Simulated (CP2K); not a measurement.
**HF/3-21G run of AlClF2 (SMILES [F][Al]([F])[Cl])**

What is the vertical singlet–triplet gap of AlClF2 at HF/3-21G? 

Program for the calculation: CP2K 2026.2.

5 further runs of the same task are left out: 2 that didn't finish, 3 set aside as unsound or not needed.

**1. The molecule**

AlClF2: 4 atoms, total charge 0, spin state singlet. SMILES: `[F][Al]([F])[Cl]`. The coordinates come from a PBE0-D4/def2-TZVP relaxation.

Bond lengths: F1–Al2 1.631 Å, Al2–F3 1.631 Å, Al2–Cl4 2.061 Å. Angles: F1–Al2–F3 119.0°, F1–Al2–Cl4 120.5°, F3–Al2–Cl4 120.5°.

**2. The energy at HF/3-21G**

The input, job.inp:

```
&GLOBAL
    PROJECT job
    RUN_TYPE ENERGY
    PRINT_LEVEL MEDIUM
&END GLOBAL
&FORCE_EVAL
    METHOD QS
    &DFT
        BASIS_SET_FILE_NAME ./3_21g.basis
        POTENTIAL_FILE_NAME POTENTIAL
        &QS
            METHOD GAPW
            EPS_DEFAULT 1.0E-10
        &END QS
        # plane-wave cutoff in Ry
        &MGRID
            CUTOFF 280
            REL_CUTOFF 50
            NGRIDS 4
        &END MGRID
        &POISSON
            PERIODIC NONE
            POISSON_SOLVER MULTIPOLE
        &END POISSON
        &SCF
            SCF_GUESS ATOMIC
            EPS_SCF 1.0E-06
            MAX_SCF 50
            &OT
                MINIMIZER DIIS
                PRECONDITIONER FULL_ALL
            &END OT
            &OUTER_SCF
                EPS_SCF 1.0E-06
                MAX_SCF 8
            &END OUTER_SCF
        &END SCF
        # functional
        &XC
            &XC_FUNCTIONAL NONE
            &END XC_FUNCTIONAL
            # exact exchange
            &HF
                FRACTION 1
                &SCREENING
                    EPS_SCHWARZ 1.0E-10
                &END SCREENING
                &MEMORY
                    MAX_MEMORY 1050
                &END MEMORY
            &END HF
        &END XC
        # extra output
        &PRINT
            &MOMENTS
                PERIODIC F
                REFERENCE COM
                MAX_MOMENT 1
            &END MOMENTS
            &MO_CUBES
                NLUMO 5
                NHOMO -1
                WRITE_CUBE F
            &END MO_CUBES
            &LOWDIN ON
            &END LOWDIN
            &HIRSHFELD OFF
            &END HIRSHFELD
        &END PRINT
    &END DFT
    &SUBSYS
        # box in angstrom
        &CELL
            ABC 9.3 9.6 9.2
            PERIODIC NONE
        &END CELL
        &COORD
            UNIT bohr
            F      1.8844349     1.3639287     2.1725047
            Al     0.1309202    -0.0959036     0.1012326
            F      0.5168212    -3.1252669    -0.3111623
            Cl    -2.5321952     1.8572417    -1.9625940
        &END COORD
        &TOPOLOGY
            &CENTER_COORDINATES
            &END CENTER_COORDINATES
        &END TOPOLOGY
        &KIND F
            BASIS_SET 3-21G
            POTENTIAL ALL
            LEBEDEV_GRID 194
            RADIAL_GRID 100
        &END KIND
        &KIND Al
            BASIS_SET 3-21G
            POTENTIAL ALL
            LEBEDEV_GRID 194
            RADIAL_GRID 100
        &END KIND
        &KIND Cl
            BASIS_SET 3-21G
            POTENTIAL ALL
            LEBEDEV_GRID 194
            RADIAL_GRID 100
        &END KIND
    &END SUBSYS
&END FORCE_EVAL
```

Launch:

```
$ OMP_NUM_THREADS=1 cp2k.psmp job.inp > job.out
```

Output:

```text
CP2K| version string:                                       CP2K version 2026.2
[...]
 GLOBAL| Method name                                                        CP2K
[...]
 GLOBAL| Run type                                                         ENERGY
[...]
 DFT| Spin restricted Kohn-Sham (RKS) calculation                            RKS
 DFT| Multiplicity                                                             1
[...]
 DFT| Charge                                                                   0
[...]
 QS| Method:                                                                GAPW
[...]
 QS| Density cutoff [a.u.]:                                                140.0
[...]
 QS| Relative density cutoff [a.u.]:                                        25.0
[...]
                             - Atoms:                                          4
[...]
                             - Spherical basis functions:                     44
[...]
 Number of electrons:                                                         48
[...]
     1 OT DIIS     0.15E+00    0.9     0.19870088      -890.8399076783 -8.91E+02
[...]
    19 OT DIIS     0.15E+00    0.2     0.00000069      -895.9168658787 -3.62E-10
  *** SCF run converged in    19 steps ***
[...]
  Overlap energy of the core charge distribution:               0.00000006421473
  Self energy of the core charge distribution:               -513.91147201027320
  Core Hamiltonian energy:                                   -403.32152675357452
  Hartree energy:                                              76.68164198162440
  Exchange-correlation energy:                                  0.00000000000000
  Hartree-Fock Exchange energy:                               -66.09465542797500
[...]
                     Mulliken Population Analysis
 #  Atom  Element  Kind  Atomic population                           Net charge
       1     F        1          9.541778                             -0.541778
       2     Al       2         11.410417                              1.589583
       3     F        1          9.541515                             -0.541515
       4     Cl       3         17.506290                             -0.506290
 # Total charge                             48.000000                 -0.000000
[...]
  Dipole moment [Debye]
    X=  0.3482792E+00 Y= -0.2460090E+00 Z=  0.2660370E+00  Total=      0.5025878
[...]
 HOMO - LUMO gap [eV] :   15.305266
 ENERGY| Total FORCE_EVAL ( QS ) energy [hartree]           -895.916865878671501
[...]
```

Wall time 6 s (1 thread of Arm Neoverse V1, shared host); peak memory 0.44 GiB.

**3. The triplet, same level**

The input, run.inp:

```
&FORCE_EVAL
    METHOD Quickstep
    &DFT
        BASIS_SET_FILE_NAME ./3_21g.basis
        POTENTIAL_FILE_NAME POTENTIAL
        CHARGE 0
        MULTIPLICITY 3
        SPIN_POLARIZED T
        &QS
            METHOD GAPW
            EPS_DEFAULT 1.0E-10
        &END
        &MGRID
            CUTOFF 280
            REL_CUTOFF 50
            NGRIDS 4
        &END
        &POISSON
            PERIODIC NONE
            POISSON_SOLVER MULTIPOLE
        &END
        &SCF
            SCF_GUESS ATOMIC
            EPS_SCF 1.0E-07
            MAX_SCF 100
            ADDED_MOS 10
            &DIAGONALIZATION
                ALGORITHM STANDARD
            &END
            &MIXING
                METHOD DIRECT_P_MIXING
                ALPHA 0.4
            &END
        &END
        &XC
            &XC_FUNCTIONAL NONE
            &END
            &HF
                FRACTION 1
                &SCREENING
                    EPS_SCHWARZ 1.0E-10
                    SCREEN_ON_INITIAL_P F
                &END
                &INTERACTION_POTENTIAL
                    POTENTIAL_TYPE COULOMB
                &END
                &MEMORY
                    MAX_MEMORY 1050
                &END
            &END
        &END
        &PRINT
            &MOMENTS
                PERIODIC F
                REFERENCE COM
                MAX_MOMENT 1
            &END
            &MO ON
                ENERGIES T
                OCCUPATION_NUMBERS T
                NDIGITS 6
                &EACH
                    QS_SCF 0
                &END
                ADD_LAST NUMERIC
            &END
            &LOWDIN ON
            &END
            &HIRSHFELD OFF
            &END
        &END
    &END
    &SUBSYS
        &CELL
            ABC [angstrom] 9.3 9.6 9.2
            PERIODIC NONE
        &END
        &COORD
            UNIT bohr
            F      1.8844349     1.3639287     2.1725047
            Al     0.1309202    -0.0959036     0.1012326
            F      0.5168212    -3.1252669    -0.3111623
            Cl    -2.5321952     1.8572417    -1.9625940
        &END
        &TOPOLOGY
            &CENTER_COORDINATES
            &END
        &END
        &KIND F
            BASIS_SET 3-21G
            POTENTIAL ALL
            LEBEDEV_GRID 194
            RADIAL_GRID 100
        &END
        &KIND Al
            BASIS_SET 3-21G
            POTENTIAL ALL
            LEBEDEV_GRID 194
            RADIAL_GRID 100
        &END
        &KIND Cl
            BASIS_SET 3-21G
            POTENTIAL ALL
            LEBEDEV_GRID 194
            RADIAL_GRID 100
        &END
    &END
&END
&GLOBAL
    PROJECT run
    RUN_TYPE ENERGY
    PRINT_LEVEL MEDIUM
&END
```

Launch:

```
$ OMP_NUM_THREADS=1 cp2k.psmp run.inp > run.out
```

Output:

```text
CP2K| version string:                                       CP2K version 2026.2
[...]
 GLOBAL| Method name                                                        CP2K
[...]
 GLOBAL| Run type                                                         ENERGY
[...]
 DFT| Spin unrestricted (spin-polarized) Kohn-Sham calculation               UKS
 DFT| Multiplicity                                                             3
[...]
 DFT| Charge                                                                   0
[...]
 QS| Method:                                                                GAPW
[...]
 QS| Density cutoff [a.u.]:                                                140.0
[...]
 QS| Relative density cutoff [a.u.]:                                        25.0
[...]
                             - Atoms:                                          4
[...]
                             - Spherical basis functions:                     44
[...]
 Number of electrons:                                                         25
[...]
     1 P_Mix/Diag. 0.40E+00    1.0     0.95731783      -895.9217042622 -8.96E+02
[...]
    76 DIIS/Diag.  0.24E-06    0.3     0.00000010      -895.6462926308 -2.27E-13
  *** SCF run converged in    76 steps ***
[...]
  Overlap energy of the core charge distribution:               0.00000006421473
  Self energy of the core charge distribution:               -513.91147201027320
  Core Hamiltonian energy:                                   -403.10018826850336
  Hartree energy:                                              76.59386368358277
  Exchange-correlation energy:                                  0.00000000000000
  Hartree-Fock Exchange energy:                               -66.04550125600517
[...]
  Ideal and single determinant S**2 :                    2.000000       2.004220
[...]
                     Mulliken Population Analysis
 #  Atom  Element  Kind  Atomic population (alpha,beta) Net charge  Spin moment
       1     F        1         4.785307     4.755618    -0.540924     0.029689
       2     Al       2         6.595607     5.599894     0.804499     0.995713
       3     F        1         4.785398     4.755482    -0.540879     0.029916
       4     Cl       3         8.833689     7.889007     0.277305     0.944682
 # Total charge and spin       25.000000    23.000000    -0.000000     2.000000
[...]
  Dipole moment [Debye]
    X= -0.3337222E+01 Y=  0.2517187E+01 Z= -0.2649428E+01  Total=      4.9490147
 ENERGY| Total FORCE_EVAL ( QS ) energy [hartree]           -895.646292630812013
[...]
```

Run time: 26 s. Hardware: 1 thread of Arm Neoverse V1, shared host; peak memory 0.46 GiB.

**4. Results**

Level: HF/3-21G.

| quantity | value |
| --- | --- |
| singlet: total energy | -895.91687 Eh |
| singlet: dipole moment | 0.50 D |
| singlet: HOMO energy | -13.53 eV |
| singlet: LUMO energy | 1.77 eV |
| singlet: HOMO–LUMO gap | 15.31 eV |
| triplet: total energy | -895.64629 Eh |
| triplet: dipole moment | 4.95 D |
| triplet: HOMO energy (highest over α and β) | -5.07 eV |
| triplet: LUMO energy (lowest over α and β) | -4.38 eV |
| triplet: ⟨S²⟩ | 2.004 |
| vertical energy of the triplet above the singlet | 7.363 eV |

**Reading.** At this shape the triplet lies 7.36 eV (170 kcal/mol) above the singlet.
